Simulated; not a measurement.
# An O vacancy and H started in the widest void in orthorhombic Pca2_1 HfO2, 96 atoms, charge 0

How does the host give way around this defect, and what happens to the levels at the gap? The levels of theory are PBEsol, HSE06 and r²SCAN.

Program: an electronic-structure code, PAW, plane waves. These are calculated values, not measurements.

### 1 Starting point

96 atoms (32 Hf, 63 O, 1 H); a = 10.457 Å, b = 10.035 Å, c = 10.083 Å, α = 90.00°, β = 90.00°, γ = 90.00°. All atoms were shaken off their sites by about 0.02 Å along each axis. Defect site 1: (0.434, 0.464, 0.555). Defect site 2: (0.476, 0.414, 0.593). Starting moments add up to 1 μB.

The runs, in order: (2) PBEsol relaxation at the single k point (¼, ¼, ¼), on 1 × NVIDIA GB300 Max-Q with 8 threads of Arm Neoverse-V2; (3) HSE06 single point at the single k point (¼, ¼, ¼), on 1 × NVIDIA GB300 Max-Q with 8 threads of Arm Neoverse-V2; (4) r²SCAN single point at the single k point (¼, ¼, ¼), on 1 × NVIDIA GB300 Max-Q with 8 threads of Arm Neoverse-V2.

### 2 Relaxing the atoms with PBEsol

in.yaml

```yaml
crystal:
  lattice:
    - [10.456577, 0.000000, 0.000000]
    - [0.000000, 10.034553, 0.000000]
    - [0.000000, 0.000000, 10.083143]
  atoms:
    - { symbol: Hf, position: [0.017597, 0.135165, 0.122987] }
    - { symbol: Hf, position: [0.015348, 0.132829, 0.624684] }
    - { symbol: Hf, position: [0.012315, 0.635494, 0.122449] }
    - { symbol: Hf, position: [0.015635, 0.633244, 0.620005] }
    - { symbol: Hf, position: [0.515343, 0.131513, 0.123898] }
    - { symbol: Hf, position: [0.516563, 0.133493, 0.625953] }
    - { symbol: Hf, position: [0.516885, 0.630165, 0.123083] }
    - { symbol: Hf, position: [0.519412, 0.635100, 0.620628], spin: 0.167 }
    - { symbol: Hf, position: [0.486093, 0.365829, 0.374597], spin: 0.167 }
    - { symbol: Hf, position: [0.486334, 0.363008, 0.874940] }
    - { symbol: Hf, position: [0.483151, 0.863669, 0.373795] }
    - { symbol: Hf, position: [0.486112, 0.869706, 0.874858] }
    - { symbol: Hf, position: [0.983846, 0.368163, 0.371732] }
    - { symbol: Hf, position: [0.983151, 0.368969, 0.870283] }
    - { symbol: Hf, position: [0.980573, 0.866560, 0.370606] }
    - { symbol: Hf, position: [0.983942, 0.867639, 0.872960] }
    - { symbol: Hf, position: [0.267514, 0.366043, 0.127530] }
    - { symbol: Hf, position: [0.268305, 0.368838, 0.622137], spin: 0.167 }
    - { symbol: Hf, position: [0.266034, 0.865222, 0.122559] }
    - { symbol: Hf, position: [0.266256, 0.863013, 0.625592] }
    - { symbol: Hf, position: [0.764250, 0.367679, 0.124399] }
    - { symbol: Hf, position: [0.766261, 0.368188, 0.628502] }
    - { symbol: Hf, position: [0.766207, 0.863596, 0.126086] }
    - { symbol: Hf, position: [0.764754, 0.866341, 0.624427] }
    - { symbol: Hf, position: [0.231838, 0.136347, 0.377732] }
    - { symbol: Hf, position: [0.238855, 0.135630, 0.873326] }
    - { symbol: Hf, position: [0.236291, 0.633318, 0.372802] }
    - { symbol: Hf, position: [0.232946, 0.635776, 0.872724] }
    - { symbol: Hf, position: [0.736402, 0.131904, 0.370387] }
    - { symbol: Hf, position: [0.731770, 0.136095, 0.874251] }
    - { symbol: Hf, position: [0.735970, 0.634015, 0.376051] }
    - { symbol: Hf, position: [0.732463, 0.635322, 0.875216] }
    - { symbol: O, position: [0.182608, 0.033501, 0.053006] }
    - { symbol: O, position: [0.184762, 0.033248, 0.554211] }
    - { symbol: O, position: [0.184462, 0.533864, 0.055437] }
    - { symbol: O, position: [0.184771, 0.541811, 0.554755] }
    - { symbol: O, position: [0.684528, 0.033638, 0.056181] }
    - { symbol: O, position: [0.684446, 0.037452, 0.556364] }
    - { symbol: O, position: [0.685601, 0.535478, 0.056031] }
    - { symbol: O, position: [0.684767, 0.537571, 0.549416] }
    - { symbol: O, position: [0.317549, 0.467505, 0.310709] }
    - { symbol: O, position: [0.317038, 0.459062, 0.801011] }
    - { symbol: O, position: [0.317325, 0.967498, 0.305601] }
    - { symbol: O, position: [0.315046, 0.959271, 0.804528] }
    - { symbol: O, position: [0.818697, 0.464526, 0.304246] }
    - { symbol: O, position: [0.816374, 0.462595, 0.804627] }
    - { symbol: O, position: [0.816020, 0.966432, 0.309331] }
    - { symbol: O, position: [0.816783, 0.964985, 0.804618] }
    - { symbol: O, position: [0.432132, 0.463849, 0.057616] }
    - { symbol: O, position: [0.432476, 0.963021, 0.054725] }
    - { symbol: O, position: [0.434897, 0.963478, 0.555145] }
    - { symbol: O, position: [0.935594, 0.467145, 0.050837] }
    - { symbol: O, position: [0.933100, 0.461507, 0.556513] }
    - { symbol: O, position: [0.935175, 0.964836, 0.056270] }
    - { symbol: O, position: [0.933114, 0.962482, 0.555698] }
    - { symbol: O, position: [0.064816, 0.036918, 0.307248] }
    - { symbol: O, position: [0.065974, 0.035638, 0.807248] }
    - { symbol: O, position: [0.065509, 0.537061, 0.305111] }
    - { symbol: O, position: [0.064779, 0.537854, 0.805137] }
    - { symbol: O, position: [0.565227, 0.038523, 0.303584] }
    - { symbol: O, position: [0.565288, 0.031316, 0.804081] }
    - { symbol: O, position: [0.565179, 0.535144, 0.306695] }
    - { symbol: O, position: [0.565079, 0.534425, 0.804071] }
    - { symbol: O, position: [0.382707, 0.232586, 0.248417] }
    - { symbol: O, position: [0.381735, 0.229542, 0.751103] }
    - { symbol: O, position: [0.382133, 0.728564, 0.249301] }
    - { symbol: O, position: [0.383656, 0.729362, 0.750775] }
    - { symbol: O, position: [0.883491, 0.228002, 0.252401] }
    - { symbol: O, position: [0.883183, 0.233080, 0.748042] }
    - { symbol: O, position: [0.885960, 0.728824, 0.246312] }
    - { symbol: O, position: [0.883547, 0.730721, 0.750546] }
    - { symbol: O, position: [0.131631, 0.269837, 0.250048] }
    - { symbol: O, position: [0.130517, 0.273290, 0.747036] }
    - { symbol: O, position: [0.132747, 0.770175, 0.250640] }
    - { symbol: O, position: [0.133183, 0.769185, 0.749832] }
    - { symbol: O, position: [0.634537, 0.266870, 0.248657] }
    - { symbol: O, position: [0.634791, 0.270375, 0.750528] }
    - { symbol: O, position: [0.633180, 0.769155, 0.248384] }
    - { symbol: O, position: [0.635346, 0.770811, 0.749167] }
    - { symbol: O, position: [0.117922, 0.267317, 0.501450] }
    - { symbol: O, position: [0.115789, 0.268969, 0.998322] }
    - { symbol: O, position: [0.117271, 0.769840, 0.497410] }
    - { symbol: O, position: [0.114827, 0.769444, 0.001421] }
    - { symbol: O, position: [0.618716, 0.271679, 0.497678], spin: 0.167 }
    - { symbol: O, position: [0.616907, 0.273415, 0.999860] }
    - { symbol: O, position: [0.616922, 0.771104, 0.497698] }
    - { symbol: O, position: [0.615923, 0.768347, 0.003692] }
    - { symbol: O, position: [0.366920, 0.226773, 0.500724], spin: 0.167 }
    - { symbol: O, position: [0.364324, 0.225765, 0.001493] }
    - { symbol: O, position: [0.366460, 0.732189, 0.500813] }
    - { symbol: O, position: [0.366009, 0.731588, 0.001998] }
    - { symbol: O, position: [0.869346, 0.227951, 0.497700] }
    - { symbol: O, position: [0.868385, 0.226636, 0.000934] }
    - { symbol: O, position: [0.865701, 0.728534, 0.499065] }
    - { symbol: O, position: [0.865841, 0.735480, 0.997451] }
    - { symbol: H, position: [0.476492, 0.414685, 0.595245], spin: 0.167 }
  symmetry: { detect: false }
kpoints:
  mp_grid: { grid: [1, 1, 1], shift: [0.25, 0.25, 0.25] }
hamiltonian:
  xc: pbesol
magnetization:
  spin_polarized: true
scf:
  occupations: { method: fermi_dirac, width: 0.01 }
relax:
  f_tol: 0.03
  max_steps: 80
  escape_saddle: false
  adjacent_minimum: "off"
output:
  forces: true
  eigenvalues: true
  populations: true
```

Run with:

```console
$ dft run in.yaml --threads 8 --pin off --max-ram 118750MiB --runs-dir r --events-out ev --progress --plain --backend cuda --devices 0,
```

Standard output:

```text
Pseudopotentials: kind: paw
Functional definition: PBEsol
  exchange = pbesol_x
  correlation = pbesol_c
Crystal: 96 atoms, lattice volume = 1057.995 Å³
Basis set: ecut = 420 eV, 20751 PW (Γ), exchange–correlation on 144×144×144 points (8 copies of the dense FFT grid, shifted against one another)
Bands: 728, of which v1, the nominal top of the filled ones, is band 606 counted from 1 (605 counted from 0)
Symmetry: 1 space group operations
k-points: 1
Non-local potential: Hf, projectors of the file, l = 0: 3, l = 1: 2, l = 2: 2, l = 3: 3
Non-local potential: O, projectors of the file, l = 0: 2, l = 1: 2, l = 2: 1
Non-local potential: H, projectors of the file, l = 0: 2, l = 1: 1
PAW form: soft (Blöchl's): semilocal exchange-correlation on the pseudo side does not see the compensation charge
PAW frozen core: Hf, regenerated for the run's functional, and the local potential with it (the file was generated under x = pbe(κ = 0.804, μ = 0.2195149727645171), c = pbe(β = 0.06672455060314922))
PAW frozen core: O, regenerated for the run's functional, and the local potential with it (the file was generated under x = pbe(κ = 0.804, μ = 0.2195149727645171), c = pbe(β = 0.06672455060314922))
PAW one-centre angular grid: Hf, 590 points (default); XC on 64 Gauss nodes
PAW one-centre angular grid: O, 110 points (default); XC on 64 Gauss nodes
PAW one-centre angular grid: H, 110 points (default); XC on 64 Gauss nodes
Initial density: superposition of atomic densities (chi_scale 0.1, normalization cell, long waves kept (reshape's long-wave potential 0.39 eV rms))
Starting moments: Σ|m| = 1.002 μB on 6 of 96 sites
Initial wavefunctions: pseudopotential atomic-orbital guess
Functional: x = pbesol(κ = 0.804, μ = 0.12345679012345678), c = pbesol(β = 0.046)
SCF iter   1: F=—  HF=-534679.995235 eV  |F-HF|=—  |Δ(HF+E_count)|=         —  Δρ=4.71e-2 (↑4.63e-2 ↓4.71e-2)  dr2=8.40e1  dr2_m=1.18e-1  M=0.925 μB ∫|m|=0.969 μB  β_m=0.30  ethr=3.10e-3  ⟨swp⟩=5.0  Hψ=4214  notcnv=0  defer=74
preconditioner: auto → Resta (q_TF=auto, 2.790 Å⁻¹)  ε∞=5.3  [insulator: Δε(μ)=0.065 eV  Ē_g=18.735 eV  σ=0.010 eV  W_gap=0.93  n_scr=400 (ndim 8)  ℏωp=38.7 eV  f_vac=0.000  D(μ)=7.22/eV (n_scr^D=26)  ε∞_Penn≈5.3]
spin=Collinear: Resta preconditioning applied to the charge; magnetization (m = ρ↑ − ρ↓) channel mixes plain (no charge-response kernel on spin).
SCF iter   2: F=—  HF=-534665.280310 eV  |F-HF|=—  |Δ(HF+E_count)|=    1.47e1  Δρ=2.81e-2 (↑2.75e-2 ↓2.81e-2)  dr2=2.98e1  dr2_m=6.73e-2  M=0.999 μB ∫|m|=1.033 μB  β_m=0.30  ethr=3.10e-3  ⟨swp⟩=3.0  Hψ=2837  notcnv=0  defer=230
SCF iter   3: F=—  HF=-534658.436270 eV  |F-HF|=—  |Δ(HF+E_count)|=    6.84e0  Δρ=1.31e-2 (↑1.27e-2 ↓1.31e-2)  dr2=6.94e0  dr2_m=3.75e-2  M=1.000 μB ∫|m|=1.031 μB  β_m=0.30  ethr=2.46e-3  ⟨swp⟩=2.0  Hψ=1687  notcnv=0  defer=234
SCF iter   4: F=—  HF=-534656.709871 eV  |F-HF|=—  |Δ(HF+E_count)|=    1.73e0  Δρ=4.75e-3 (↑4.75e-3 ↓4.30e-3)  dr2=5.81e-1  dr2_m=2.07e-2  M=1.000 μB ∫|m|=1.036 μB  β_m=0.30  ethr=5.73e-4  ⟨swp⟩=3.5  Hψ=2685  notcnv=0  defer=234
SCF iter   5: F=—  HF=-534656.818607 eV  |F-HF|=—  |Δ(HF+E_count)|=   1.09e-1  Δρ=3.51e-3 (↑3.51e-3 ↓3.13e-3)  dr2=2.69e-1  dr2_m=1.13e-2  M=1.000 μB ∫|m|=1.035 μB  β_m=0.30  ethr=4.80e-5  ⟨swp⟩=3.0  Hψ=2057  notcnv=0  defer=234
SCF iter   6: F=—  HF=-534656.906017 eV  |F-HF|=—  |Δ(HF+E_count)|=   8.74e-2  Δρ=1.46e-3 (↑1.46e-3 ↓1.44e-3)  dr2=5.96e-2  dr2_m=6.20e-3  M=1.000 μB ∫|m|=1.035 μB  β_m=0.30  ethr=2.22e-5  ⟨swp⟩=5.0  Hψ=2471  notcnv=0  defer=234
SCF iter   7: F=—  HF=-534656.901826 eV  |F-HF|=—  |Δ(HF+E_count)|=   4.19e-3  Δρ=7.23e-4 (↑7.23e-4 ↓7.23e-4)  dr2=4.71e-3  dr2_m=3.48e-3  M=1.000 μB ∫|m|=1.037 μB  β_m=0.30  ethr=4.92e-6  ⟨swp⟩=4.0  Hψ=2684  notcnv=0  defer=234
SCF iter   8: F=—  HF=-534656.915820 eV  |F-HF|=—  |Δ(HF+E_count)|=   1.40e-2  Δρ=5.31e-4 (↑5.15e-4 ↓5.31e-4)  dr2=1.51e-3  dr2_m=1.98e-3  M=1.000 μB ∫|m|=1.039 μB  β_m=0.30  ethr=3.89e-7  ⟨swp⟩=2.0  Hψ=2557  notcnv=0  defer=234
Mixer restart at iter 8: flushing history
[... 18 lines left out ...]
Spin contamination: 0.0014 ħ² per cell (⟨S²⟩ above its minimum at these occupations)
Per-site moments (μB) at R_I (Å): [(0.00041091698290180324, 0.8374032590450283), (0.0006669779765151248, 0.8372650723893429), (0.0006964013751242361, 0.8387423437221041), (0.0018565189705471528, 0.8381763534541387), (0.00037400249668043356, 0.8348518515781974), (0.00753088137574969, 0.8396014040391986), (0.0022544514545192323, 0.8360079022891254), (0.06090054411577524, 0.8522394749089076), (0.0143 [...]
Free energy (F): -534658.631519 eV
Harris-Foulkes:  -534658.631519 eV  (|F-HF|=1.51e-9)
Internal energy: -534658.631519 eV  (E = F + TS)
E sigma→0 (E₀):  -534658.631519 eV
Fermi energy:    18.799245 eV
--- Per-component energies (eV) ---
  E_band       = 1017.131173
  E_kinetic    = 24539.622327
  E_local      = -188004.514178  (includes V_loc(G=0)·N_el)
  E_nonlocal   = -36545.330398
  E_hartree    = 86106.604385
  E_xc         = -14130.527315
  E_vxc        = -14423.039321  (∫ρ·V_xc dr)
  E_paw        = -227422.282446  (= ΣΔE_a)
  E_vpaw       = 43237.024629  (= ΣTr[D̂ρ^β])
  E_aug_tail   = 0.153979  (compensation charges beyond the density's cutoff)
  E_ewald      = -179244.615942
  E_core_change = 42.258069  (= ΣΔE_core)
  E_smearing   = -0.000000  (= −TS)
  E_closure    = -0.000000  (closes the sum)
  Σ components = -534658.631519   (vs F -534658.631519, Δ=0.00e0)
--- Forces (eV/Å), atoms counted from 1 ---
  atom   1  Hf    -0.00023829    -0.00090233    -0.00322551
  atom   2  Hf    -0.00038629     0.00041409    -0.00012822
[... 5 atoms left out ...]
  atom   8  Hf     0.00283020     0.00240606    -0.00501034
  atom   9  Hf     0.00577785    -0.00509475    -0.00582003
  atom  10  Hf    -0.00197184     0.00082953     0.00484354
[... 4 atoms left out ...]
  atom  15  Hf    -0.00470089    -0.00125716     0.00079074
[... 2 atoms left out ...]
  atom  18  Hf     0.00104118     0.00454241     0.00173413
[... 6 atoms left out ...]
  atom  25  Hf    -0.00179624    -0.00529592     0.00101133
  atom  26  Hf     0.00267132     0.00161550    -0.00379493
  atom  27  Hf    -0.00523370     0.00754749     0.00084929
[... 12 atoms left out ...]
  atom  40  O      0.00082744    -0.00038725     0.00267464
[... 1 atom left out ...]
  atom  42  O      0.00114686    -0.00118003    -0.00356253
[... 20 atoms left out ...]
  atom  63  O     -0.00085253     0.00124065    -0.00369602
[... 20 atoms left out ...]
  atom  84  O      0.00066222     0.00161478     0.00123398
[... 3 atoms left out ...]
  atom  88  O      0.00251815    -0.00005595    -0.00117597
[... 7 atoms left out ...]
  atom  96  H     -0.00432738     0.00006307    -0.00056532
  max |Σ_I F_I| component: 1.93e-5 eV/Å
--- Band table (eV) ---
[... 1 line left out ...]
[... 1 line left out ...]
--- Relaxed structure (11 steps of the walk, 10 accepted, 0 SCFs on fresh bases) ---
  F+E_penalty+E_count = -534658.63151914 eV   max|allowed force component| = 7.548e-3 eV/Å
  atoms:
    - { symbol: Hf, position: [0.01730124316434397, 0.13332445272005777, 0.12486172596798485] }
    - { symbol: Hf, position: [0.016596221148382526, 0.13300805121120463, 0.6238793894318945] }
[... 5 atoms left out ...]
    - { symbol: Hf, position: [0.5181848220211398, 0.6322350232325675, 0.6283480605544258] }
    - { symbol: Hf, position: [0.4859161729982264, 0.3634752784654771, 0.3654493230941651] }
[... 8 atoms left out ...]
    - { symbol: Hf, position: [0.2666720643512312, 0.3646963899972578, 0.6306869879493175] }
[... 21 atoms left out ...]
    - { symbol: O, position: [0.6781310409666484, 0.5317483626293509, 0.5555423712577843] }
[... 1 atom left out ...]
    - { symbol: O, position: [0.312600165525593, 0.462035087304905, 0.8105540176441312] }
[... 20 atoms left out ...]
    - { symbol: O, position: [0.5661424585456711, 0.539269015914445, 0.8113286574497698] }
[... 20 atoms left out ...]
    - { symbol: O, position: [0.6160271490617066, 0.27279536695837003, 0.498405213267009] }
[... 3 atoms left out ...]
    - { symbol: O, position: [0.3697623103166547, 0.2404597347283147, 0.5000493661977505] }
[... 7 atoms left out ...]
    - { symbol: H, position: [0.432833234544961, 0.4717326451578433, 0.5354171290353114] }
--- Löwdin populations: 96 sites ---
  site symbol       q [e]    m [muB]
     0     Hf     24.6179     0.0013
     1     Hf     24.6204     0.0032
[... 5 atoms left out ...]
     7     Hf     24.7436     0.2239
     8     Hf     24.6967     0.0506
[... 8 atoms left out ...]
    17     Hf     24.7483     0.2145
[... 21 atoms left out ...]
    39      O      6.6393    -0.0016
[... 1 atom left out ...]
    41      O      6.6256     0.0155
[... 20 atoms left out ...]
    62      O      6.6275     0.0034
[... 20 atoms left out ...]
    83      O      6.6465     0.0026
[... 3 atoms left out ...]
    87      O      6.6424     0.0003
[... 7 atoms left out ...]
    95      H      1.2578    -0.0017
  spilling = 0.002553 (of n_electrons = 1211.000000)
```

Wall time 30 s (1 × NVIDIA GB300 Max-Q with 8 threads of Arm Neoverse-V2, shared host); peak host memory 2.4 GiB.

Step by step:

```csv
accepted step,energy change (eV),largest force component (eV/Å),SCF cycles
1,0.000,1.453,13
2,-1.197,0.580,6
3,-1.455,0.357,6
4,-1.596,0.205,7
5,-1.646,0.257,6
6,-1.694,0.111,6
7,-1.701,0.133,7
8,-1.709,0.049,9
9,-1.709,0.048,7
10,-1.709,0.007,6
```

Largest shifts, less the median shift:

```csv
atom,shift (Å),dx,dy,dz
H96,0.959,-0.463,0.579,-0.609
O88,0.146,0.024,0.144,-0.013
O42,0.111,-0.053,0.036,0.090
O40,0.107,-0.075,-0.052,0.056
Hf9,0.100,-0.008,-0.017,-0.098
Hf18,0.091,-0.023,-0.035,0.080
O36,0.089,0.062,-0.051,0.040
O63,0.087,0.005,0.055,0.067
```

Neighbours of the placed atom H96, before and after:

```csv
atom,before (Å),after (Å),own shift (Å)
Hf8,2.271,2.066,0.084
Hf9,2.280,2.104,0.095
Hf18,2.241,2.257,0.097
O88,2.403,2.439,0.141
O36,3.332,2.618,0.100
O41,3.358,2.626,0.083
O40,2.545,2.643,0.110
O90,3.519,2.688,0.044
```

Spacing of the frontier levels at the single k point (¼, ¼, ¼): 0.43 eV (18.583 to 19.015 eV).

Largest Löwdin moments: Hf8 +0.22, Hf18 +0.21, Hf10 +0.18, Hf9 +0.05, Hf32 +0.03, Hf6 +0.03.

(Part 1 of 2 ends here.)
